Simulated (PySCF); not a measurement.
# M06-2X/STO-3G run of GaH3 (SMILES [H][Ga]([H])[H])

Aim: the energy change on altering one bond length of GaH3 at M06-2X/STO-3G, from 2 runs. Input form: a Python script.

Program for the calculation: PySCF 2.14.0.

38 further runs of the same task are left out: 21 that didn't finish, 17 set aside as unsound or not needed.

## (1) The system as given

GaH3 has 4 atoms, charge 0, and is taken as a singlet. As SMILES, `[H][Ga]([H])[H]`. Geometry: a GFN2-xTB relaxation, a rough one for these elements and not checked as a minimum.

Bond lengths: Ga1–H2 1.567 Å, Ga1–H3 1.567 Å, Ga1–H4 1.566 Å. Angles: H2–Ga1–H3 120.0°, H2–Ga1–H4 120.0°, H3–Ga1–H4 120.0°.

## (2) A single-point energy at M06-2X/STO-3G

Contents of job.py:

```python
from pyscf import gto, dft

system = gto.Mole()
system.atom = 'Ga -0.000160 0.000060 0.001280; H 1.566090 -0.029140 0.013370; H -0.757820 1.371010 -0.018620; H -0.808110 -1.341930 0.003970'
system.max_memory = 1860
system.charge = 0
system.basis = 'sto-3g'
system.verbose = 3
system.build()

myscf = dft.RKS(system, xc='m06-2x')
myscf.conv_tol = 1e-10
myscf.grids.level = 5
myscf.kernel()
if not myscf.converged:
    myscf = myscf.newton().run(myscf.mo_coeff, myscf.mo_occ)

e_final = myscf.e_tot
print(f'total energy: {e_final:.8f} hartree')
```

The run is started by

```sh
$ OMP_NUM_THREADS=1 python job.py
```

Log:

```text
converged SCF energy = -1903.88594454957
total energy: -1903.88594455 hartree
```

Run time: 3.6 s. Hardware: 1 thread of Arm Neoverse V2, shared host; peak memory 0.2 GiB.

## (3) The distorted shape at the same level

Contents of job.py:

```python
from pyscf import gto, dft

mol = gto.Mole()
mol.atom = '''
Ga   0.378688  -0.685448   0.011230
H    1.944938  -0.714648   0.023320
H   -0.757820   1.371010  -0.018620
H   -0.429262  -2.027438   0.013920
'''
mol.verbose = 3
mol.spin = 0
mol.max_memory = 1860
mol.basis = 'sto-3g'
mol.charge = 0
mol.build()

calc0 = dft.RKS(mol, xc='m06-2x')
calc0.grids.level = 5
calc0.conv_tol = 1e-10
calc0.kernel()
if not calc0.converged:
    calc0 = calc0.newton().run(calc0.mo_coeff, calc0.mo_occ)

e_tot = calc0.e_tot
print('E(%s) = %.9f' % ('M06-2X', e_tot))
```

The run is started by

```sh
$ OMP_NUM_THREADS=1 python job.py
```

Log:

```text
converged SCF energy = -1903.76292691318
E(M06-2X) = -1903.762926913
```

Wall time 6 s (1 thread of Arm Neoverse V2, shared host); peak memory 0.2 GiB.

## (4) Summary of results

Level: M06-2X/STO-3G.

```
                                                          quantity           value
                                         first shape: total energy  -1903.88594 Eh
                                        first shape: dipole moment          0.01 D
                                          first shape: HOMO energy        -3.47 eV
                                          first shape: LUMO energy         0.84 eV
                                        first shape: HOMO–LUMO gap         4.32 eV
                                     distorted shape: total energy  -1903.76293 Eh
                                    distorted shape: dipole moment          0.61 D
                                      distorted shape: HOMO energy        -3.51 eV
                                      distorted shape: LUMO energy         0.67 eV
                                    distorted shape: HOMO–LUMO gap         4.18 eV
energy change with the Ga1–H3 bond stretched from 1.567 to 2.350 Å        3.347 eV
```

With the Ga1–H3 bond stretched from 1.567 to 2.350 Å the energy rises by 3.35 eV (77 kcal/mol). The first shape isn't relaxed at this level, so the change isn't measured from a minimum. The minimal basis adds a large error of its own. Mulliken charges (distorted shape) run from -0.08 on H3 to +0.24 on Ga1.
